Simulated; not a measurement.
NaLaMnMoO6 under changes of volume

One of the cells (11.526 Å³/atom); the others are scaled copies at fixed shape and fractional positions:

```
Na La Mn Mo O
1.0
     0.00000    3.86259    3.86259
     3.86259    0.00000    3.86259
     3.86259    3.86259    0.00000
Na La Mn Mo O
1 1 1 1 6
Direct
  0.25000 0.25000 0.25000
  0.75000 0.75000 0.75000
  0.50000 0.50000 0.50000
  0.00000 0.00000 0.00000
  0.74662 0.25338 0.25338
  0.25338 0.25338 0.74662
  0.25338 0.74662 0.25338
  0.74662 0.25338 0.74662
  0.74662 0.74662 0.25338
  0.25338 0.74662 0.74662
```

The cell was built by a generator and needn't be a form met in nature.

* Program: an electronic-structure code
* Functional: PBE
* Potentials or basis: built-in PAW
* Cutoff: 420 eV (not typed: the program's choice for these potentials)
* k mesh: 6 × 6 × 6
* Occupations: fermi-dirac, width 0.05 eV
* Spin: collinear spin, ferromagnetic start
* Starting moments: [0.0, 0.0, 4.0, 1.0, 0.0, 0.0, 0.0, 0.0, 0.0, 0.0] μB

| volume (Å³/atom) | energy over the lowest point (meV/atom) | pressure (GPa) | moment (μB per cell) | largest force (eV/Å) |
| --- | --- | --- | --- | --- |
| 10.834 | ? | ? | ? | ? |
| 11.065 | 11.91 | 8.4 | 1.09 | 0.168 |
| 11.295 | 2.90 | 4.0 | 1.14 | 0.078 |
| 11.526 | 0.00 | 0.0 | 1.16 | 0.001 |
| 11.756 | 2.61 | -3.5 | 1.20 | 0.077 |
| 11.987 | 9.99 | -6.5 | 1.31 | 0.185 |
| 12.217 | 21.51 | -8.9 | 1.51 | 0.339 |

What does the run at 10.834 Å³/atom give?

Energy over the lowest point 27.33 meV/atom; pressure 13.1 GPa; moment 1.02 μB per cell; largest force 0.264 eV/Å.

Worked out: A Birch-Murnaghan fit of order 3 (a polynomial in V^(-2/3)) to the other rows has its minimum at 11.53 Å³/atom with B0 = V·E''(V) = 189 GPa and B' = 5.5 at fixed shape and positions, which overstates the stiffness. It gives 28.06 meV/atom at 10.834 Å³/atom, against the run's 27.33, and -dE/dV = 13.9 GPa, against 13.1. A parabola through the other rows of the moment, of slope -0.274 μB per Å³/atom there, extrapolates to 1.16 μB, against the run's 1.02.

Energies are extrapolated to zero smearing.

Caveats: a cell with one magnetic atom can't hold antiferromagnetic order, which such compounds often take; the starting moments weren't kept.

Timing: 7 timed runs behind this (PBE single point; inputs of 10 atoms) took 6.2 to 7.8 s of wall time each (median 7 s), on 8 threads of Arm Neoverse V1. Launch command: `dft run input.yaml --threads 8 --pin off --max-ram 20480MiB --backend cpu --events-out ev --progress --plain --runs-dir out`. The hosts were shared with other jobs. The program was a development build.
